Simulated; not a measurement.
# TaMoAu: a trial structure relaxed, part 2 of 2

Where does this trial cell of TaMoAu go when cell and atoms are let free?

DFT PBE, scalar-relativistic, plane waves, PAW.

### 5 Spin check on a coarse mesh

Contents of input.yaml:

```yaml
crystal:
  lattice:
    - [3.5793693628, 0.0, 0.0]
    - [0.0, 3.5793693628, 0.0]
    - [0.0, 0.0, 5.3046477341]
  atoms:
    - { symbol: Ta, position: [0.5, 0.5, 0.5] }
    - { symbol: Mo, position: [0.0, 0.0, 0.5], spin: 1.0 }
    - { symbol: Au, position: [0.0, 0.0, 0.0] }
basis:
  ecutwfc: 420
kpoints:
  mp_grid: { grid: [6, 6, 4] }
hamiltonian:
  xc: pbe
scf:
  occupations: { method: gaussian, width: 0.1 }
  lower_state_search: "off"
output:
  forces: true
  stress: true
  eigenvalues: true
  populations: true
magnetization:
  spin_polarized: true
```

Launch:

```console
dft run input.yaml --threads 1 --pin off --max-ram 2048MiB --backend cpu --events-out ev --progress --plain --runs-dir out
```

The log of the run, shortened:

```text
[...]
SCF converged after 19 iterations
Magnetization: 0.0000 μB (23.0000 up, 23.0000 down)
Absolute magnetization: 0.0000 μB (∫|ρ↑−ρ↓|, with the PAW one-centre terms)
Spin contamination: 0.0000 ħ² per cell (⟨S²⟩ above its minimum at these occupations)
Per-site moments (μB) at R_I (Å): [(3.0996075800760486e-6, 1.0440359938829913), (2.7603791884227245e-5, 1.0440359938829913), (2.2218343113043526e-6, 1.094083595158125)]
[...]
--- Stress (GPa, compression-positive) ---
        0.338613       0.000000       0.000000
        0.000000       0.338613       0.000000
        0.000000       0.000000      -0.089639
  P = ⅓ Tr σ = 0.1959 GPa (1.959 kbar)
--- Band table (eV; the first three rows and the last of 60) ---
[...]
--- Löwdin populations: 3 sites ---
  site symbol       q [e]    m [muB]
     0     Ta     12.6708     0.0000
     1     Mo     14.3552     0.0000
     2     Au     18.7551     0.0000
  spilling = 0.004760 (of n_electrons = 46.000000)
```

Wall time 12 s (1 thread of Arm Neoverse V2, shared host); peak memory 0.39 GiB.

By site:

```
atom  Löwdin electrons
 Ta1             12.67
 Mo2             14.36
 Au3             18.76
```

The Löwdin counts miss 0.22 of the 46 electrons, which the atomic orbitals do not span, so they are no charges.

The same cell is solved with trial moments on Mo. The largest site moment that stays is 0.00 μB and the cell's total 0.00 μB. The workflow keeps spin only above 0.25 μB on a site, so the next run goes without spin.

### 6 Full relaxation

The end of the coarse run is made exact in the group found at a tolerance of 0.06 Å and reduced to its primitive cell.

Contents of input.yaml:

```yaml
crystal:
  lattice:
    - [3.5793693628, 0.0, 0.0]
    - [0.0, 3.5793693628, 0.0]
    - [0.0, 0.0, 5.3046477341]
  atoms:
    - { symbol: Ta, position: [0.5, 0.5, 0.5] }
    - { symbol: Mo, position: [0.0, 0.0, 0.5] }
    - { symbol: Au, position: [0.0, 0.0, 0.0] }
basis:
  ecutwfc: 420
kpoints:
  mp_grid: { grid: [14, 14, 10] }
hamiltonian:
  xc: pbe
scf:
  occupations: { method: gaussian, width: 0.1 }
output:
  forces: true
  stress: true
  eigenvalues: true
  write_density: true
  write_potential: true
  elf: true
  volumetric_format: npy
relax:
  adjacent_minimum: "off"
  f_tol: 0.01
  max_steps: 80
  cell: { stress_tol: 0.05 }
```

Launch:

```console
dft run input.yaml --threads 1 --pin off --max-ram 2048MiB --backend cpu --events-out ev --progress --plain --runs-dir out
```

The log of the run:

```text
Warning: RAYON_NUM_THREADS=1 ignored (pool sized by the plan → 1); use --threads N
Engine: dft, aarch64-unknown-linux-gnu
Pseudopotentials: kind: paw
Pseudopotential: Ta, paw, valence charge 13, recommended cutoff 420 eV (normal), Ta.paw
Pseudopotential: Mo, paw, valence charge 14, recommended cutoff 420 eV (normal), Mo.paw
Pseudopotential: Au, paw, valence charge 19, recommended cutoff 420 eV (normal), Au.paw
Functional definition: PBE
  parameter kappa = 0.804
  parameter beta = 0.06672455060314922
  exchange = pbe_x(kappa = kappa, mu = beta*pi^2/3)
  correlation = pbe_c(beta = beta)
Crystal: 3 atoms, lattice volume = 67.963 Å³
Basis set: ecut = 420 eV, 1293 PW (Γ), exchange–correlation on 48×48×72 points (8 copies of the dense FFT grid, shifted against one another)
Bands: 28, of which v1, the nominal top of the filled ones, is band 23 counted from 1 (22 counted from 0)
Symmetry: 16 space group operations
Space group: P4/mmm (ITA 123), of the structure as read, at distance tolerance 4.1e-5 Å
k-points: 216 of 1960
Non-local potential: Ta, projectors of the file, l = 0: 3, l = 1: 2, l = 2: 2, l = 3: 1
Non-local potential: Mo, projectors of the file, l = 0: 3, l = 1: 2, l = 2: 2, l = 3: 1
Non-local potential: Au, projectors of the file, l = 0: 3, l = 1: 2, l = 2: 2, l = 3: 1
PAW form: soft (Blöchl's): semilocal exchange-correlation on the pseudo side does not see the compensation charge
PAW one-centre angular grid: Ta, 590 points (default); XC on 64 Gauss nodes
PAW one-centre angular grid: Mo, 590 points (default); XC on 64 Gauss nodes
PAW one-centre angular grid: Au, 590 points (default); XC on 64 Gauss nodes
Initial density: superposition of atomic densities (neutral atoms: chi_scale 0, normalization atom), corrected by the library's trained network
Initial wavefunctions: pseudopotential atomic-orbital guess
Functional: x = pbe(κ = 0.804, μ = 0.2195149727645171), c = pbe(β = 0.06672455060314922)
SCF iter   1: F=—  HF=-28033.711626 eV  |F-HF|=—  |Δ(HF+E_count)|=         —  Δρ=1.21e-2  dr2=2.29e-1  ethr=1.77e-3  ⟨swp⟩=5.1  Hψ=22150  notcnv=0
preconditioner: auto → LDOS  [metal: Δε(μ)=0.002 eV  Ē_g=4.667 eV  σ=0.100 eV  W_gap=0.01  n_scr=20 (ndim 8)  ℏωp=21.1 eV  f_vac=0.014  D(μ)=3.35/eV (n_scr^D=36)  β→1.0]
SCF iter   2: F=—  HF=-28033.681777 eV  |F-HF|=—  |Δ(HF+E_count)|=   2.98e-2  Δρ=2.91e-3  dr2=8.45e-3  ethr=4.99e-4  ⟨swp⟩=1.9  Hψ=8219  notcnv=0  defer=34
SCF iter   3: F=—  HF=-28033.681599 eV  |F-HF|=—  |Δ(HF+E_count)|=   1.78e-4  Δρ=1.50e-3  dr2=1.60e-3  ethr=1.84e-5  ⟨swp⟩=2.1  Hψ=8765  notcnv=0  defer=34
SCF iter   4: F=—  HF=-28033.681211 eV  |F-HF|=—  |Δ(HF+E_count)|=   3.88e-4  Δρ=3.37e-4  dr2=7.67e-5  ethr=3.47e-6  ⟨swp⟩=2.3  Hψ=9521  notcnv=0  defer=34
SCF iter   5: F=—  HF=-28033.681194 eV  |F-HF|=—  |Δ(HF+E_count)|=   1.72e-5  Δρ=9.32e-5  dr2=5.96e-6  ethr=1.67e-7  ⟨swp⟩=2.0  Hψ=9313  notcnv=0  defer=35
SCF iter   6: F=—  HF=-28033.681194 eV  |F-HF|=—  |Δ(HF+E_count)|=   7.69e-7  Δρ=2.18e-5  dr2=4.27e-7  ethr=1.29e-8  ⟨swp⟩=2.0  Hψ=8984  notcnv=0  defer=35
SCF iter   7: F=-28033.681194 eV  HF=-28033.681194 eV  |F-HF|=1.27e-8  |Δ(HF+E_count)|=   8.91e-9  Δρ=5.54e-6  dr2=8.69e-9  ethr=2.17e-10  ⟨swp⟩=9.7  Hψ=36778  notcnv=0
SCF 1 converged in 7 iterations: F = -28033.681194 eV  dr2 = 8.69e-9
relax step   1: F+E_penalty+E_count = -28033.68119353 eV  Δ(F+E_penalty+E_count) = +0.000e0 eV  max|allowed force component| = 4.207e-30 eV/Å  Δτ_max = 0.0000 Å  P = -0.137 GPa  Ω = 67.963 Å³  (7 SCF iters, dr2 threshold 1.00e-7 eV, accepted)
Crystal: 3 atoms, lattice volume = 67.797 Å³
Initial density: handed on by an earlier stage of this run
Initial wavefunctions: those handed on with the density
iter 1 solved again at ethr=1.55e-6 eV; its pass at ethr=3.10e-3 eV (dr2=7.15e-4 eV) is discarded
SCF iter   1: F=—  HF=-28033.681393 eV  |F-HF|=—  |Δ(HF+E_count)|=         —  Δρ=6.06e-4  dr2=7.72e-4  ethr=1.55e-6  ⟨swp⟩=2.5  Hψ=27175  notcnv=0
preconditioner: auto → LDOS  [metal: Δε(μ)=0.010 eV  Ē_g=4.812 eV  σ=0.100 eV  W_gap=0.06  n_scr=20 (ndim 8)  ℏωp=21.2 eV  f_vac=0.015  D(μ)=3.32/eV (n_scr^D=36)  β→1.0]
SCF iter   2: F=—  HF=-28033.681289 eV  |F-HF|=—  |Δ(HF+E_count)|=   1.04e-4  Δρ=3.22e-4  dr2=8.99e-5  ethr=1.55e-6  ⟨swp⟩=2.0  Hψ=8239  notcnv=0
SCF iter   3: F=—  HF=-28033.681285 eV  |F-HF|=—  |Δ(HF+E_count)|=   4.01e-6  Δρ=1.61e-4  dr2=2.43e-5  ethr=1.95e-7  ⟨swp⟩=2.0  Hψ=10382  notcnv=0
SCF iter   4: F=—  HF=-28033.681281 eV  |F-HF|=—  |Δ(HF+E_count)|=   4.20e-6  Δρ=5.19e-5  dr2=3.53e-6  ethr=5.27e-8  ⟨swp⟩=2.0  Hψ=7323  notcnv=0
SCF iter   5: F=—  HF=-28033.681280 eV  |F-HF|=—  |Δ(HF+E_count)|=   5.18e-7  Δρ=1.20e-5  dr2=1.69e-7  ethr=7.68e-9  ⟨swp⟩=1.8  Hψ=6733  notcnv=0
SCF iter   6: F=-28033.681280 eV  HF=-28033.681280 eV  |F-HF|=9.60e-10  |Δ(HF+E_count)|=   2.37e-8  Δρ=1.38e-6  dr2=1.45e-9  ethr=3.60e-10  ⟨swp⟩=7.8  Hψ=34341  notcnv=0
SCF 2 converged in 6 iterations: F = -28033.681280 eV  dr2 = 1.45e-9
relax step   2: F+E_penalty+E_count = -28033.68128029 eV  Δ(F+E_penalty+E_count) = -8.676e-5 eV  max|allowed force component| = 3.247e-28 eV/Å  Δτ_max = 0.0000 Å  P = +0.110 GPa  Ω = 67.797 Å³  energy of the carried Pulay correction = +4.568e-5 eV  (6 SCF iters, dr2 threshold 1.66e-7 eV, accepted)
Crystal: 3 atoms, lattice volume = 67.866 Å³
iter 1 solved again at ethr=2.63e-7 eV; its pass at ethr=3.10e-3 eV (dr2=1.21e-4 eV) is discarded
SCF iter   1: F=—  HF=-28033.681296 eV  |F-HF|=—  |Δ(HF+E_count)|=         —  Δρ=2.41e-4  dr2=1.31e-4  ethr=2.63e-7  ⟨swp⟩=2.4  Hψ=27825  notcnv=0
preconditioner: auto → LDOS  [metal: Δε(μ)=0.007 eV  Ē_g=4.820 eV  σ=0.100 eV  W_gap=0.04  n_scr=20 (ndim 8)  ℏωp=21.1 eV  f_vac=0.015  D(μ)=3.32/eV (n_scr^D=36)  β→1.0]
SCF iter   2: F=—  HF=-28033.681283 eV  |F-HF|=—  |Δ(HF+E_count)|=   1.25e-5  Δρ=1.24e-4  dr2=1.35e-5  ethr=2.63e-7  ⟨swp⟩=2.0  Hψ=8207  notcnv=0
SCF iter   3: F=—  HF=-28033.681287 eV  |F-HF|=—  |Δ(HF+E_count)|=   4.20e-6  Δρ=6.59e-5  dr2=4.11e-6  ethr=2.94e-8  ⟨swp⟩=2.0  Hψ=10341  notcnv=0
SCF iter   4: F=—  HF=-28033.681287 eV  |F-HF|=—  |Δ(HF+E_count)|=   7.01e-7  Δρ=2.17e-5  dr2=6.27e-7  ethr=8.93e-9  ⟨swp⟩=2.0  Hψ=7311  notcnv=0
SCF iter   5: F=-28033.681287 eV  HF=-28033.681287 eV  |F-HF|=2.80e-8  |Δ(HF+E_count)|=   9.07e-8  Δρ=5.01e-6  dr2=3.02e-8  ethr=8.90e-11  ⟨swp⟩=6.9  Hψ=37050  notcnv=0
SCF 3 converged in 5 iterations: F = -28033.681287 eV  dr2 = 3.02e-8
relax step   3: F+E_penalty+E_count = -28033.68128651 eV  Δ(F+E_penalty+E_count) = -6.227e-6 eV  max|allowed force component| = 4.207e-29 eV/Å  Δτ_max = 0.0000 Å  P = +0.004 GPa  Ω = 67.866 Å³  energy of the carried Pulay correction = +2.696e-5 eV  (5 SCF iters, dr2 threshold 4.09e-8 eV, accepted)
Initial wavefunctions: pseudopotential atomic-orbital guess (no wavefunctions were taken with the density)
iter 1 solved again at ethr=8.23e-8 eV; its pass at ethr=3.10e-3 eV (dr2=3.79e-5 eV) is discarded
SCF iter   1: F=—  HF=-28033.681248 eV  |F-HF|=—  |Δ(HF+E_count)|=         —  Δρ=6.29e-6  dr2=3.40e-8  ethr=8.23e-8  ⟨swp⟩=3.5  Hψ=38013  notcnv=0
preconditioner: auto → LDOS  [metal: Δε(μ)=0.011 eV  Ē_g=4.816 eV  σ=0.100 eV  W_gap=0.06  n_scr=20 (ndim 8)  ℏωp=21.1 eV  f_vac=0.015  D(μ)=3.32/eV (n_scr^D=36)  β→1.0]
SCF iter   2: F=—  HF=-28033.681261 eV  |F-HF|=—  |Δ(HF+E_count)|=   1.33e-5  Δρ=5.14e-6  dr2=1.76e-8  ethr=7.39e-11  ⟨swp⟩=2.9  Hψ=11960  notcnv=0
SCF iter   3: F=—  HF=-28033.681261 eV  |F-HF|=—  |Δ(HF+E_count)|=   4.22e-9  Δρ=8.33e-7  dr2=7.26e-10  ethr=3.83e-11  ⟨swp⟩=2.0  Hψ=10589  notcnv=0
SCF iter   4: F=—  HF=-28033.681261 eV  |F-HF|=—  |Δ(HF+E_count)|=  4.00e-11  Δρ=1.54e-7  dr2=3.06e-11  ethr=1.58e-12  ⟨swp⟩=2.0  Hψ=7688  notcnv=0
SCF iter   5: F=-28033.681261 eV  HF=-28033.681261 eV  |F-HF|=7.28e-12  |Δ(HF+E_count)|=  7.28e-12  Δρ=4.63e-8  dr2=1.31e-12  ethr=1.00e-12  ⟨swp⟩=5.5  Hψ=25455  notcnv=0
SCF 4 converged in 5 iterations: F = -28033.681261 eV  dr2 = 1.31e-12
relax step   4: F+E_penalty+E_count = -28033.68126102 eV  Δ(F+E_penalty+E_count) = +2.549e-5 eV  max|allowed force component| = 8.809e-30 eV/Å  Δτ_max = 0.0000 Å  P = +0.004 GPa  Ω = 67.866 Å³  stress off target by 8.54e-3 GPa  SCF on the basis re-selected at this cell (its energy is not comparable with the rows above)  (5 SCF iters)
basis re-selected at this cell: Δ(F+E_penalty+E_count) = +2.549e-5 eV, ΔP = -0.000 GPa vs the last step (what re-selecting the basis moved, of the pressure what is left beyond the Pulay correction that the steps carried, after the strain that the cell walked since its last selection, with what the two solves' SCF thresholds leave and, on support functions, any second-order correction that the steps lacked; it is no measure of the basis error at this ecutwfc). This SCF's stress stands 8.54e-3 GPa from its target on what of the cell is left free (relax.cell.stress_tol is 5.00e-2 GPa) and its largest allowed force component is 8.81e-30 eV/Å (relax.f_tol is 1.00e-2 eV/Å): within both
SCF converged after 5 iterations
Free energy (F): -28033.681261 eV
Harris-Foulkes:  -28033.681261 eV  (|F-HF|=7.28e-12)
Internal energy: -28033.664653 eV  (E = F + TS)
E sigma→0 (E₀):  -28033.672957 eV
Entropy (-TS):   -0.016608 eV (-5.536 meV/atom)
Fermi energy:    13.746199 eV
--- Per-component energies (eV) ---
  E_band       = -643.963341
  E_kinetic    = 1411.539256
  E_local      = -4416.623564  (includes V_loc(G=0)·N_el)
  E_nonlocal   = 235.359878
  E_hartree    = 1725.097334
  E_xc         = -626.853426
  E_vxc        = -704.028124  (∫ρ·V_xc dr)
  E_paw        = -21305.765802  (= ΣΔE_a)
  E_vpaw       = -620.407066  (= ΣTr[D̂ρ^β])
  E_aug_tail   = 0.001611  (compensation charges beyond the density's cutoff)
  E_ewald      = -5056.419940
  E_smearing   = -0.016608  (= −TS)
  E_closure    = -0.000000  (closes the sum)
  Σ components = -28033.681261   (vs F -28033.681261, Δ=0.00e0)
--- Forces (eV/Å), atoms counted from 1 ---
  atom   1  Ta    -0.00000000     0.00000000     0.00000000
  atom   2  Mo     0.00000000     0.00000000     0.00000000
  atom   3  Au     0.00000000     0.00000000     0.00000000
  max |Σ_I F_I| component: 1.30e-29 eV/Å
--- Stress (GPa, compression-positive) ---
        0.008535       0.000000       0.000000
        0.000000       0.008535       0.000000
        0.000000       0.000000      -0.004893
  P = ⅓ Tr σ = 0.0041 GPa (0.041 kbar)
--- Band table (eV; the first three rows and the last of 216) ---
  k-point 0: bands = ["-90.9495", "-54.2195", "-46.4964", "-42.5789", "-42.2841", "-42.2841", "-21.5418", "-21.5418", "-21.0025", "-20.4473", "-19.8248", "-19.8248", "7.2103", "8.8102", "9.0977", "10.0729", "10.0729", "10.0861", "10.1688", "10.4781", "11.2909", "13.5933", "13.5933", "14.1854", "16.3561", "17.6234", "17.6234", "19.5228"]
  k-point 1: bands = ["-90.9495", "-54.2195", "-46.4967", "-42.5785", "-42.2841", "-42.2841", "-21.5418", "-21.5418", "-21.0031", "-20.4485", "-19.8248", "-19.8248", "7.2835", "8.8208", "9.1514", "10.0906", "10.1133", "10.1133", "10.1262", "10.4614", "11.2849", "13.4953", "13.4953", "13.9287", "16.4291", "17.6142", "17.6142", "19.6366"]
  k-point 2: bands = ["-90.9495", "-54.2195", "-46.4973", "-42.5773", "-42.2841", "-42.2841", "-21.5419", "-21.5419", "-21.0046", "-20.4517", "-19.8248", "-19.8248", "7.4904", "8.8494", "9.3063", "10.0046", "10.1026", "10.2277", "10.2277", "10.4169", "11.2689", "13.2378", "13.2378", "13.3448", "16.4709", "17.5917", "17.5917", "19.8876"]
  k-point 215: bands = ["-90.9493", "-54.2097", "-46.5008", "-42.5734", "-42.2900", "-42.2900", "-21.8393", "-21.8393", "-20.8503", "-20.5960", "-19.6353", "-19.6353", "10.1232", "10.1232", "10.2784", "10.2843", "10.5919", "10.5919", "10.6661", "11.4145", "11.5682", "13.6048", "14.5615", "14.9535", "15.0866", "16.6723", "17.0435", "17.0435"]
--- Relaxed structure (3 steps of the walk, 3 accepted, 1 SCFs on fresh bases) ---
  F+E_penalty+E_count = -28033.68126102 eV   max|allowed force component| = 8.809e-30 eV/Å   (the final SCF, on the basis selected at the relaxed cell)
  cell:  # Å, volume = 67.8657 Å³
    - [3.578787038243642, -2.1115457123794126e-35, 0.0]
    - [0.0, 3.578787038243642, 0.0]
    - [0.0, 0.0, 5.298810093131711]
  atoms:
    - { symbol: Ta, position: [0.49999999999999994, 0.49999999999999994, 0.49999999999999994] }
    - { symbol: Mo, position: [-8.407250644149855e-37, 1.9616918169682995e-36, 0.49999999999999994] }
    - { symbol: Au, position: [3.362900257659942e-36, 1.1209667525533139e-36, 0.0] }
```

Wall time 69 s (1 thread of Arm Neoverse V2, shared host); peak memory 0.59 GiB.

Step by step:

| step | energy from step 1 (eV/cell) | largest force component (eV/Å) | pressure (GPa) | volume (Å³) |
| --- | --- | --- | --- | --- |
| 1 | 0.0000 | 0.0000 | -0.14 | 67.96 |
| 2 | -0.0001 | 0.0000 | 0.11 | 67.80 |
| 3 | -0.0001 | 0.0000 | 0.00 | 67.87 |
| 4 | -0.0001 | 0.0000 | 0.00 | 67.87 |

Step 1 is the start. Step 4 repeats the geometry before it on a plane-wave basis chosen anew for that cell, so its energy need not be comparable with the rows above.

|  | before | after | change |
| --- | --- | --- | --- |
| a (Å) | 3.579 | 3.579 | 0.0 % |
| b (Å) | 3.579 | 3.579 | 0.0 % |
| c (Å) | 5.305 | 5.299 | -0.1 % |
| volume (Å³/atom) | 22.65 | 22.62 | -0.1 % |
| shortest distance (Å) | 2.531 | 2.531 | 0.0 % |
| space group (0.01 Å) | P4/mmm | P4/mmm | same |

The run keeps the 16 symmetry operations of the start, so it could not have lowered the symmetry.

Density in a lattice plane of the grid's cell (edges 3.58 and 5.30 Å, at 0.000 of the third edge), which holds Mo and Au.

Values in e/Å³, 12 rows by 8 columns:
```
 8.57  5.02  0.91  0.17  0.08  0.17  0.91  5.02
 1.73  0.98  0.32  0.12  0.07  0.12  0.32  0.98
 0.45  0.34  0.19  0.11  0.09  0.11  0.19  0.34
 1.19  0.67  0.27  0.16  0.14  0.16  0.27  0.67
 5.60  3.40  0.69  0.25  0.21  0.25  0.69  3.40
 6.46  5.32  1.15  0.30  0.24  0.30  1.15  5.32
 5.60  3.40  0.69  0.25  0.21  0.25  0.69  3.40
 1.19  0.67  0.27  0.16  0.14  0.16  0.27  0.67
 0.45  0.34  0.19  0.11  0.09  0.11  0.19  0.34
 1.73  0.98  0.32  0.12  0.07  0.12  0.32  0.98
 8.57  5.02  0.91  0.17  0.08  0.17  0.91  5.02
15.02  8.58  1.63  0.21  0.08  0.21  1.63  8.58
```
Columns run along the first of these edges and rows up along the second, over one cell in 8 and 12 even steps from the bottom left corner. Atoms in the plane (fractional): Mo at (1.00, 0.50), Au at (0.00, 0.00).

ELF in the same plane.

Ten even steps from '0' (0.09) to '9' (0.80):
```
8866431000134668
6654321000123456
5443221000122344
3332221101122233
2222222222222222
2211123333321112
7641113444311146
9974113454311479
6786313555313687
3587423555324785
6786313555313687
9974113454311479
7641113444311146
2211123333321112
2222222222222222
3332221101122233
5443221000122344
6654321000123456
8866431000134668
9876532000235678
```
Columns run along the first of these edges and rows up along the second, over one cell in 16 and 20 even steps from the bottom left corner. Atoms in the plane (fractional): Mo at (1.00, 0.50), Au at (0.00, 0.00).

Both are smooth fields of the valence electrons: close to the nuclei they are not physical.

Outside the cores ELF peaks at 0.51 between the atoms, 1.8 Å from Ta.

### 7 Changed: dispersion d3bjatm, lower_state_search light

Contents of input.yaml:

```yaml
crystal:
  lattice:
    - [3.5787870382, 0.0, 0.0]
    - [0.0, 3.5787870382, 0.0]
    - [0.0, 0.0, 5.2988100931]
  atoms:
    - { symbol: Ta, position: [0.5, 0.5, 0.5] }
    - { symbol: Mo, position: [0.0, 0.0, 0.5] }
    - { symbol: Au, position: [0.0, 0.0, 0.0] }
basis:
  ecutwfc: 420
kpoints:
  mp_grid: { grid: [14, 14, 10] }
hamiltonian:
  xc: pbe
  dispersion: d3bjatm
scf:
  occupations: { method: gaussian, width: 0.1 }
  lower_state_search: light
output:
  forces: true
  eigenvalues: true
  stress: true
```

Launch:

```console
dft run input.yaml --threads 1 --pin off --max-ram 2048MiB --backend cpu --events-out ev --progress --plain --runs-dir out
```

The log of the run, shortened:

```text
Warning: RAYON_NUM_THREADS=1 ignored (pool sized by the plan → 1); use --threads N
[...]
Pseudopotentials: kind: paw
Pseudopotential: Ta, paw, valence charge 13, recommended cutoff 420 eV (normal), Ta.paw
Pseudopotential: Mo, paw, valence charge 14, recommended cutoff 420 eV (normal), Mo.paw
Pseudopotential: Au, paw, valence charge 19, recommended cutoff 420 eV (normal), Au.paw
Functional definition: PBE
[...]
Crystal: 3 atoms, lattice volume = 67.866 Å³
[...]
Fermi energy:    13.746202 eV
[...]
--- Forces (eV/Å), atoms counted from 1 ---
  atom   1  Ta     0.00000000    -0.00000000     0.00000000
  atom   2  Mo    -0.00000000     0.00000000     0.00000000
  atom   3  Au    -0.00000000     0.00000000     0.00000000
[...]
--- Stress (GPa, compression-positive) ---
       -3.055365       0.000000       0.000000
        0.000000      -3.055365       0.000000
        0.000000       0.000000      -3.072978
  P = ⅓ Tr σ = -3.0612 GPa (-30.612 kbar)
--- Band table (eV; the first three rows and the last of 216) ---
[...]
```

Run time: 14 s. Hardware: 1 thread of Arm Neoverse V2, shared host; peak memory 0.56 GiB.

```
    run     ending                                     energy change  pressure (GPa)  gap (eV)  force (eV/Å)  cycles  time
 step 6  converged                                                 0             0.0      0.00          0.00       -  69 s
variant  converged  -457.4 meV/atom (offset of the dispersion model)            -3.1      0.00          0.00       7  14 s
```


### 8 Outcome

The summary covers parts 1 to 2. Changes of volume or cell count from the first structure of part 1.

| quantity | value |
| --- | --- |
| symmetry at the end (tolerance 0.05 Å) | space group P4/mmm (No. 123) |
| conventional cell | a = 3.579 Å, b = 3.579 Å, c = 5.299 Å, α = 90.00°, β = 90.00°, γ = 90.00° |
| volume | 22.62 Å³/atom |
| energy over the elements | +1.31 eV/atom |
| gap on the mesh | none (metal) |

**Reading.** The space group P4/mmm (No. 123) is kept, and the volume per atom grows by 3.2 % from the first guess. The formation energy is positive, so the separate elements lie lower. No finished test with a distortion of lower symmetry is shown, so the end may be a saddle point. The runs treat Au, Ta without spin-orbit coupling. Other magnetic orders were not searched.
